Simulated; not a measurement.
# MgNi2Te3: further runs on a relaxed guess, part 2 of 3

This session takes a relaxed cell of MgNi2Te3 and sets out to compute bands, density of states and charges, tighten the relaxation and test it by its phonons.

DFT PBE, scalar-relativistic, plane waves, PAW. Earlier steps stand in the parts before.

## Step 3: A stricter relaxation, on the response runs' mesh and smearing

File input.yaml:

```yaml
crystal:
  lattice:
    - [4.1636463461, 0.0, 0.0]
    - [-2.0818231731, 3.6058235081, 0.0]
    - [0.0, 0.0, 21.2989823057]
  atoms:
    - { symbol: Mg, position: [0.3333333333, 0.6666666667, 0.3386335799] }
    - { symbol: Mg, position: [0.6666666667, 0.3333333333, 0.8386335799] }
    - { symbol: Ni, position: [0.3333333333, 0.6666666667, 0.0027057726] }
    - { symbol: Ni, position: [0.3333333333, 0.6666666667, 0.6600366621] }
    - { symbol: Ni, position: [0.6666666667, 0.3333333333, 0.1600366621] }
    - { symbol: Ni, position: [0.6666666667, 0.3333333333, 0.5027057726] }
    - { symbol: Te, position: [0.3333333333, 0.6666666667, 0.1205833529] }
    - { symbol: Te, position: [0.3333333333, 0.6666666667, 0.4712538317] }
    - { symbol: Te, position: [0.3333333333, 0.6666666667, 0.7767868782] }
    - { symbol: Te, position: [0.6666666667, 0.3333333333, 0.2767868782] }
    - { symbol: Te, position: [0.6666666667, 0.3333333333, 0.6205833529] }
    - { symbol: Te, position: [0.6666666667, 0.3333333333, 0.9712538317] }
basis:
  ecutwfc: 420
kpoints:
  mp_grid: { grid: [12, 12, 2] }
hamiltonian:
  xc: pbe
scf:
  occupations: { method: fermi_dirac, width: 0.15 }
output:
  forces: true
  stress: true
  eigenvalues: true
relax:
  adjacent_minimum: "off"
  f_tol: 0.001
  max_steps: 60
  cell: { stress_tol: 0.01 }
```

Command:

```
$ dft run input.yaml --threads 4 --pin off --max-ram 8192MiB --backend cpu --events-out ev --progress --plain --runs-dir out
```

The program printed:

```text
Warning: RAYON_NUM_THREADS=4 ignored (pool sized by the plan → 4); use --threads N
band count auto-derived: 115 (N_el = 188.0; filled up to band 94; 113 by the electrons, moments and atoms)
Engine: dft, aarch64-unknown-linux-gnu
Pseudopotentials: kind: paw
Pseudopotential: Mg, paw, valence charge 10, recommended cutoff 420 eV (normal), Mg.paw
Pseudopotential: Ni, paw, valence charge 18, recommended cutoff 420 eV (normal), Ni.paw
Pseudopotential: Te, paw, valence charge 16, recommended cutoff 420 eV (normal), Te.paw
Functional definition: PBE
  parameter kappa = 0.804
  parameter beta = 0.06672455060314922
  exchange = pbe_x(kappa = kappa, mu = beta*pi^2/3)
  correlation = pbe_c(beta = beta)
Crystal: 12 atoms, lattice volume = 319.770 Å³
Basis set: ecut = 420 eV, 6185 PW (Γ), exchange–correlation on 60×60×288 points (8 copies of the dense FFT grid, shifted against one another)
Bands: 115, of which v1, the nominal top of the filled ones, is band 94 counted from 1 (93 counted from 0)
Symmetry: 12 space group operations
Space group: P63mc (ITA 186), of the structure as read, at distance tolerance 6.8e-5 Å
k-points: 38 of 288
Non-local potential: Mg, projectors of the file, l = 0: 3, l = 1: 2, l = 2: 1
Non-local potential: Ni, projectors of the file, l = 0: 3, l = 1: 2, l = 2: 3, l = 3: 1
Non-local potential: Te, projectors of the file, l = 0: 2, l = 1: 2, l = 2: 2, l = 3: 2
PAW form: soft (Blöchl's): semilocal exchange-correlation on the pseudo side does not see the compensation charge
PAW one-centre angular grid: Mg, 110 points (default); XC on 64 Gauss nodes
PAW one-centre angular grid: Ni, 590 points (default); XC on 64 Gauss nodes
PAW one-centre angular grid: Te, 590 points (default); XC on 64 Gauss nodes
Initial density: superposition of atomic densities (neutral atoms: chi_scale 0, normalization atom), corrected by the library's trained network
Initial wavefunctions: pseudopotential atomic-orbital guess
Functional: x = pbe(κ = 0.804, μ = 0.2195149727645171), c = pbe(β = 0.06672455060314922)
SCF iter   1: F=—  HF=-69089.193243 eV  |F-HF|=—  |Δ(HF+E_count)|=         —  Δρ=5.25e-3  dr2=9.94e-2  ethr=1.77e-3  ⟨swp⟩=6.5  Hψ=16880  notcnv=0  defer=114
preconditioner: auto → LDOS  [metal: Δε(μ)=0.037 eV  Ē_g=7.730 eV  σ=0.150 eV  W_gap=0.06  n_scr=94 (ndim 8)  ℏωp=18.6 eV  f_vac=0.091  D(μ)=10.52/eV (n_scr^D=82)  β→1.0]
SCF iter   2: F=—  HF=-69089.185569 eV  |F-HF|=—  |Δ(HF+E_count)|=   7.67e-3  Δρ=2.00e-3  dr2=1.08e-2  ethr=5.29e-5  ⟨swp⟩=2.1  Hψ=6049  notcnv=0  defer=118
SCF iter   3: F=—  HF=-69089.186110 eV  |F-HF|=—  |Δ(HF+E_count)|=   5.41e-4  Δρ=1.82e-3  dr2=9.18e-3  ethr=5.76e-6  ⟨swp⟩=2.0  Hψ=7594  notcnv=0  defer=118
SCF iter   4: F=—  HF=-69089.185379 eV  |F-HF|=—  |Δ(HF+E_count)|=   7.30e-4  Δρ=5.81e-4  dr2=9.12e-4  ethr=4.88e-6  ⟨swp⟩=2.0  Hψ=4927  notcnv=0  defer=118
SCF iter   5: F=—  HF=-69089.185389 eV  |F-HF|=—  |Δ(HF+E_count)|=   9.65e-6  Δρ=1.60e-4  dr2=7.76e-5  ethr=4.85e-7  ⟨swp⟩=1.6  Hψ=4190  notcnv=0  defer=118
SCF iter   6: F=—  HF=-69089.185091 eV  |F-HF|=—  |Δ(HF+E_count)|=   2.98e-4  Δρ=9.02e-5  dr2=2.62e-5  ethr=4.13e-8  ⟨swp⟩=1.9  Hψ=4658  notcnv=0  defer=118
SCF iter   7: F=—  HF=-69089.185091 eV  |F-HF|=—  |Δ(HF+E_count)|=   2.09e-7  Δρ=2.75e-5  dr2=2.76e-6  ethr=1.39e-8  ⟨swp⟩=1.0  Hψ=4137  notcnv=0  defer=118
SCF iter   8: F=—  HF=-69089.185091 eV  |F-HF|=—  |Δ(HF+E_count)|=   2.43e-8  Δρ=7.83e-6  dr2=2.42e-7  ethr=1.47e-9  ⟨swp⟩=1.7  Hψ=4222  notcnv=0  defer=118
SCF iter   9: F=-69089.185091 eV  HF=-69089.185091 eV  |F-HF|=5.82e-11  |Δ(HF+E_count)|=   2.76e-8  Δρ=1.68e-6  dr2=6.13e-9  ethr=5.32e-11  ⟨swp⟩=11.7  Hψ=19065  notcnv=0
SCF 1 converged in 9 iterations: F = -69089.185091 eV  dr2 = 6.13e-9
relax step   1: F+E_penalty+E_count = -69089.18509055 eV  Δ(F+E_penalty+E_count) = +0.000e0 eV  max|allowed force component| = 6.557e-2 eV/Å  Δτ_max = 0.0000 Å  P = +0.270 GPa  Ω = 319.770 Å³  (9 SCF iters, dr2 threshold 1.00e-7 eV, accepted)
[... 15 lines left out ...]
relax step   2: F+E_penalty+E_count = -69089.18761653 eV  Δ(F+E_penalty+E_count) = -2.526e-3 eV  max|allowed force component| = 3.399e-2 eV/Å  Δτ_max = 0.0103 Å  P = -0.042 GPa  Ω = 321.695 Å³  energy of the carried Pulay correction = -2.834e-4 eV  (8 SCF iters, dr2 threshold 2.69e-7 eV, accepted)
[... 12 lines left out ...]
relax step   3: F+E_penalty+E_count = -69089.18802757 eV  Δ(F+E_penalty+E_count) = -4.110e-4 eV  max|allowed force component| = 6.844e-3 eV/Å  Δτ_max = 0.0035 Å  P = -0.003 GPa  Ω = 321.520 Å³  energy of the carried Pulay correction = -2.576e-4 eV  (7 SCF iters, dr2 threshold 7.22e-8 eV, accepted)
[... 11 lines left out ...]
relax step   4: F+E_penalty+E_count = -69089.18804758 eV  Δ(F+E_penalty+E_count) = -2.001e-5 eV  max|allowed force component| = 8.458e-4 eV/Å  Δτ_max = 0.0012 Å  P = +0.002 GPa  Ω = 321.527 Å³  energy of the carried Pulay correction = -2.586e-4 eV  (7 SCF iters, dr2 threshold 2.93e-9 eV, accepted)
[... 12 lines left out ...]
relax step   5: F+E_penalty+E_count = -69089.18829479 eV  Δ(F+E_penalty+E_count) = -2.472e-4 eV  max|allowed force component| = 8.419e-4 eV/Å  Δτ_max = 0.0000 Å  P = +0.002 GPa  Ω = 321.527 Å³  stress off target by 1.92e-3 GPa  SCF on the basis re-selected at this cell (its energy is not comparable with the rows above)  (8 SCF iters)
basis re-selected at this cell: Δ(F+E_penalty+E_count) = -2.472e-4 eV, ΔP = -0.001 GPa vs the last step (what re-selecting the basis moved, of the pressure what is left beyond the Pulay correction that the steps carried, after the strain that the cell walked since its last selection, with what the two solves' SCF thresholds leave and, on support functions, any second-order correction that the steps lacked; it is no measure of the basis error at this ecutwfc). This SCF's stress stands 1.92e-3 GPa from its target on what of the cell is left free (relax.cell.stress_tol is 1.00e-2 GPa) and its largest allowed force component is 8.42e-4 eV/Å (relax.f_tol is 1.00e-3 eV/Å): within both
SCF converged after 8 iterations
Free energy (F): -69089.188295 eV
Harris-Foulkes:  -69089.188295 eV  (|F-HF|=5.82e-11)
Internal energy: -69088.397588 eV  (E = F + TS)
E sigma→0 (E₀):  -69088.792941 eV
Entropy (-TS):   -0.790707 eV (-65.892 meV/atom)
Fermi energy:    7.976176 eV
--- Per-component energies (eV) ---
  E_band       = -4119.857478
  E_kinetic    = 2365.880938
  E_local      = -33947.659361  (includes V_loc(G=0)·N_el)
  E_nonlocal   = 899.654221
  E_hartree    = 16087.220558
  E_xc         = -1136.131160
  E_vxc        = -1128.164966  (∫ρ·V_xc dr)
  E_paw        = -35104.009498  (= ΣΔE_a)
  E_vpaw       = -4484.010408  (= ΣTr[D̂ρ^β])
  E_aug_tail   = 0.000785  (compensation charges beyond the density's cutoff)
  E_ewald      = -18253.354071
  E_smearing   = -0.790707  (= −TS)
  E_closure    = -0.000000  (closes the sum)
  Σ components = -69089.188295   (vs F -69089.188295, Δ=0.00e0)
--- Forces (eV/Å), atoms counted from 1 ---
  atom   1  Mg    -0.00000000    -0.00000000     0.00022909
  atom   2  Mg     0.00000000     0.00000000     0.00022909
  atom   3  Ni     0.00000000    -0.00000000    -0.00084190
  atom   4  Ni     0.00000000    -0.00000000     0.00057592
  atom   5  Ni    -0.00000000     0.00000000     0.00057592
  atom   6  Ni    -0.00000000     0.00000000    -0.00084190
  atom   7  Te    -0.00000000     0.00000000     0.00020532
  atom   8  Te    -0.00000000     0.00000000    -0.00054664
  atom   9  Te    -0.00000000     0.00000000     0.00037835
  atom  10  Te     0.00000000    -0.00000000     0.00037835
  atom  11  Te     0.00000000    -0.00000000     0.00020532
  atom  12  Te     0.00000000     0.00000000    -0.00054664
  max |Σ_I F_I| component: 2.74e-7 eV/Å
--- Stress (GPa, compression-positive) ---
        0.001924       0.000000       0.000000
        0.000000       0.001924       0.000000
        0.000000       0.000000       0.001912
  P = ⅓ Tr σ = 0.0019 GPa (0.019 kbar)
--- Band table (eV; the first three rows and the last of 38) ---
  k-point 0: bands = ["-94.8637", "-94.8637", "-94.7877", "-94.7877", "-67.7909", "-67.7909", "-55.3100", "-55.3100", "-55.2669", "-55.2669", "-55.2669", "-55.2669", "-55.2242", "-55.2242", "-55.2242", "-55.2242", "-55.1678", "-55.1678", "-34.5520", "-34.5520", "-34.5520", "-34.5520", "-34.5333", "-34.5333", "-28.8934", "-28.8934", "-28.8806", "-28.8806", "-28.8806", "-28.8806", "-28.8651", "-28.8651", "-28.8651", "-28.8651", "-28.6638", "-28.6638", "-28.6638", "-28.6638", "-28.6487", "-28.6487", "-28.6428", "-28.6428", "-28.6428", "-28.6428", "-28.0939", "-28.0939", "-28.0758", "-28.0758", "-28.0758", "-28.0758", "-28.0457", "-28.0457", "-28.0457", "-28.0457", "-4.0483", "-4.0070", "-3.5313", "-3.3896", "-3.0588", "-2.9467", "3.1627", "3.7321", "3.7617", "4.7214", "5.0081", "5.0564", "5.0564", "5.0567", "5.0567", "5.1534", "5.1534", "5.1535", "5.1535", "5.3840", "6.4441", "6.4441", "6.4517", "6.4517", "6.5252", "6.5252", "6.5342", "6.5342", "7.0666", "7.4324", "7.7424", "7.7424", "7.7570", "7.7570", "8.1475", "8.8497", "8.8497", "8.9041", "8.9041", "9.1182", "9.4971", "9.4971", "9.5431", "9.5431", "10.5569", "11.2871", "11.4075", "11.7129", "11.8310", "11.9807", "12.4297", "13.1194", "13.4864", "13.4864", "13.5959", "13.5959", "13.6655", "13.6655", "14.0778", "14.0778", "14.3694"]
[... 3 lines left out ...]
--- Relaxed structure (4 steps of the walk, 4 accepted, 1 SCFs on fresh bases) ---
  F+E_penalty+E_count = -69089.18829479 eV   max|allowed force component| = 8.419e-4 eV/Å   (the final SCF, on the basis selected at the relaxed cell)
  cell:  # Å, volume = 321.5266 Å³
    - [4.177520234024744, 2.896364923799617e-11, -1.1532048316031792e-30]
    - [-2.088760117037455, 3.6178386474744593, -1.440616479187673e-19]
    - [1.1997302699515716e-33, -8.50947497311713e-19, 21.27399885575946]
  atoms:
    - { symbol: Mg, position: [0.33333333333333326, 0.6666666666666667, 0.3384153831989516] }
    - { symbol: Mg, position: [0.6666666666666665, 0.3333333333333333, 0.8384153831989515] }
    - { symbol: Ni, position: [0.33333333333333326, 0.6666666666666667, 0.0030289013757333763] }
    - { symbol: Ni, position: [0.33333333333333326, 0.6666666666666667, 0.6594374378910893] }
    - { symbol: Ni, position: [0.6666666666666665, 0.3333333333333333, 0.15943743789108947] }
    - { symbol: Ni, position: [0.6666666666666665, 0.3333333333333333, 0.5030289013757335] }
    - { symbol: Te, position: [0.33333333333333326, 0.6666666666666667, 0.12115366100919621] }
    - { symbol: Te, position: [0.33333333333333326, 0.6666666666666667, 0.47120292484208764] }
    - { symbol: Te, position: [0.33333333333333326, 0.6666666666666667, 0.7767617690829417] }
    - { symbol: Te, position: [0.6666666666666665, 0.3333333333333333, 0.2767617690829417] }
    - { symbol: Te, position: [0.6666666666666665, 0.3333333333333333, 0.6211536610091962] }
    - { symbol: Te, position: [0.6666666666666665, 0.3333333333333333, 0.9712029248420875] }
```

Run time: 4.7 min. Hardware: 4 threads of Arm Neoverse V1, shared host; peak memory 1.6 GiB.

The steps of the relaxation:

```
step  E - E(step 1) (eV/cell)  largest force component (eV/Å)  pressure (GPa)  volume (Å³)
   1                   0.0000                          0.0656            0.27       319.77
   2                  -0.0025                          0.0340           -0.04       321.70
   3                  -0.0029                          0.0068            0.00       321.52
   4                  -0.0030                          0.0008            0.00       321.53
   5                  -0.0032                          0.0008            0.00       321.53
```

Step 1 is the start. Step 5 repeats the geometry before it on a plane-wave basis chosen anew for that cell, so its energy need not be comparable with the rows above.

|  | before | after | change |
| --- | --- | --- | --- |
| a (Å) | 4.164 | 4.178 | +0.3 % |
| b (Å) | 4.164 | 4.178 | +0.3 % |
| c (Å) | 21.299 | 21.274 | -0.1 % |
| volume (Å³/atom) | 26.65 | 26.79 | +0.5 % |
| shortest distance (Å) | 2.487 | 2.496 | +0.4 % |
| space group (0.01 Å) | P6_3mc | P6_3mc | same |

Forces and stress were held to the start's 12 operations: a distortion of lower symmetry was not tested.

## Step 4: The same system, input altered

File input.yaml:

```yaml
crystal:
  lattice:
    - [4.177520234, 0.0, 0.0]
    - [-2.088760117, 3.6178386475, 0.0]
    - [0.0, 0.0, 21.2739988558]
  atoms:
    - { symbol: Mg, position: [0.3333333333, 0.6666666667, 0.3384153832] }
    - { symbol: Mg, position: [0.6666666667, 0.3333333333, 0.8384153832] }
    - { symbol: Ni, position: [0.3333333333, 0.6666666667, 0.0030289014] }
    - { symbol: Ni, position: [0.3333333333, 0.6666666667, 0.6594374379] }
    - { symbol: Ni, position: [0.6666666667, 0.3333333333, 0.1594374379] }
    - { symbol: Ni, position: [0.6666666667, 0.3333333333, 0.5030289014] }
    - { symbol: Te, position: [0.3333333333, 0.6666666667, 0.121153661] }
    - { symbol: Te, position: [0.3333333333, 0.6666666667, 0.4712029248] }
    - { symbol: Te, position: [0.3333333333, 0.6666666667, 0.7767617691] }
    - { symbol: Te, position: [0.6666666667, 0.3333333333, 0.2767617691] }
    - { symbol: Te, position: [0.6666666667, 0.3333333333, 0.621153661] }
    - { symbol: Te, position: [0.6666666667, 0.3333333333, 0.9712029248] }
basis:
  ecutwfc: 420
kpoints:
  mp_grid: { grid: [12, 12, 2] }
hamiltonian:
  xc: pbe
scf:
  occupations: { method: fermi_dirac, width: 0.15 }
  max_iter: 5
output:
  forces: true
  eigenvalues: true
  stress: true
```

Command:

```
$ dft run input.yaml --threads 4 --pin off --max-ram 8192MiB --backend cpu --events-out ev --progress --plain --runs-dir out
```

The program printed:

```text
Warning: RAYON_NUM_THREADS=4 ignored (pool sized by the plan → 4); use --threads N
band count auto-derived: 115 (N_el = 188.0; filled up to band 94; 113 by the electrons, moments and atoms)
[... 10 set-up lines as earlier in the session ...]
Crystal: 12 atoms, lattice volume = 321.527 Å³
Basis set: ecut = 420 eV, 6197 PW (Γ), exchange–correlation on 60×60×288 points (8 copies of the dense FFT grid, shifted against one another)
Bands: 115, of which v1, the nominal top of the filled ones, is band 94 counted from 1 (93 counted from 0)
[... 1 set-up line as earlier in the session ...]
Space group: P63mc (ITA 186), of the structure as read, at distance tolerance 6.9e-5 Å
k-points: 38 of 288
[... 10 set-up lines as earlier in the session ...]
SCF iter   1: F=—  HF=-69089.196044 eV  |F-HF|=—  |Δ(HF+E_count)|=         —  Δρ=5.05e-3  dr2=9.03e-2  ethr=1.77e-3  ⟨swp⟩=6.5  Hψ=16840  notcnv=0  defer=107
preconditioner: auto → LDOS  [metal: Δε(μ)=0.010 eV  Ē_g=7.712 eV  σ=0.150 eV  W_gap=0.02  n_scr=94 (ndim 8)  ℏωp=18.5 eV  f_vac=0.093  D(μ)=10.69/eV (n_scr^D=82)  β→1.0]
SCF iter   2: F=—  HF=-69089.188865 eV  |F-HF|=—  |Δ(HF+E_count)|=   7.18e-3  Δρ=2.08e-3  dr2=1.15e-2  ethr=4.80e-5  ⟨swp⟩=2.1  Hψ=6461  notcnv=0  defer=113
SCF iter   3: F=—  HF=-69089.189122 eV  |F-HF|=—  |Δ(HF+E_count)|=   2.57e-4  Δρ=1.84e-3  dr2=9.26e-3  ethr=6.10e-6  ⟨swp⟩=9.3  Hψ=30465  notcnv=0
SCF iter   4: F=—  HF=-69089.188375 eV  |F-HF|=—  |Δ(HF+E_count)|=   7.47e-4  Δρ=5.84e-4  dr2=8.95e-4  ethr=4.93e-6  ⟨swp⟩=4.9  Hψ=23808  notcnv=0
SCF iter   5: F=—  HF=-69089.188291 eV  |F-HF|=—  |Δ(HF+E_count)|=   8.46e-5  Δρ=1.34e-4  dr2=5.92e-5  ethr=4.76e-7  ⟨swp⟩=4.0  Hψ=18636  notcnv=0
Error: did not converge after 5 iterations: dr2 = 5.92e-5 (threshold 1.00e-7), under the density mixer `msr1`, which `scf.mixing.algorithm: auto` chose by the deck's other keys (type `scf.mixing.algorithm: msr1` to keep it); raise `scf.max_iter`, which need not help a stalled SCF, or adjust the mixing (`scf.mixing`) or, under a smearing, its width (`scf.occupations.width`, in either direction: another width is another result); this SCF holds its density and magnetisation to the symmetry operations that it keeps, and cannot end on a state that breaks one of them: if the state sought breaks one, re-run with `crystal.symmetry.detect: false`, without `crystal.symmetry.time_reversal: true`, on a non-collinear deck whose state breaks time reversal, with `crystal.symmetry.time_reversal: false` beside it (there exact exchange or a DFT+U term alone can polarise the run; a magnetic state wants starting moments), where the deck allows it (that run may end on another state, and need not converge either); this run sums exchange and correlation on more points than the dense box has (`basis.xc_grid`), where a deck that converges on the dense box may not converge: try another level (where the key is left out runs that use forces, runs that use the stress, dielectric runs by a finite field, finite-displacement phonons, runs of phonons.displacement_patterns under a GGA or a meta-GGA, phonons by method: dfpt, dielectric runs by the response, runs on support functions, runs on PAW files under a meta-GGA or a hybrid on one, runs at kind: all_electron or under a hybrid on a GGA, runs under a text's formulas of a gradient, and runs on PAW files that evaluate rPW86 or Becke's exchange or LYP's correlation can take a finer level, which can go by the root key accuracy; a number is taken as typed), or, where it is served, `1`, the dense box, on which forces and the stress change with where the atoms sit on the grid; a lower level also moves a field's Born charges, by the response (dielectric, § Limitations, in the input reference) or by a finite field; under a meta-GGA, try another mixer (`scf.mixing.algorithm: anderson` or `broyden`); mind that the stability of the state on which such a run converges can go unchecked at the default of `scf.lower_state_search`; see `basis.xc_grid`, Limitations — the other mixer that `auto` picks from is left to try (`scf.mixing.algorithm: broyden`); it can need more iterations, either can converge an SCF that the other leaves open, and the two can end on different states; the input reference at `scf.mixing.algorithm` says more, and from which start to try it
```

It took 55 s on 4 threads of Arm Neoverse V1, shared host; peak memory 1.5 GiB.

Convergence of the two runs. The quantity is the density residual dr2, in eV.

| cycle | this run | step 3 |
| --- | --- | --- |
| 1 | 0.0903 | 0.0994 |
| 2 | 0.0115 | 0.0108 |
| 3 | 0.00926 | 0.00918 |
| 4 | 8.9e-4 | 9.1e-4 |
| 5 | 5.9e-5 | 7.8e-5 |
| 6 | - | 2.6e-5 |
| 7 | - | 2.8e-6 |
| 8 | - | 2.4e-7 |
| 9 | - | 6.1e-9 |

## Step 5: Reading the log

After 5 cycles the loop was ended unconverged. The density residual dr2 fell from 0.0903 to 5.9e-5 eV (threshold 1.0e-7) and was still falling. Its last energy is not a result.

The suspect setting: scf.max_iter is 5. The cap on SCF cycles is too low for this system: the loop was cut off before the input and output densities agreed.

What to do: delete scf.max_iter (the default then holds).

(Continued in part 3 of 3.)
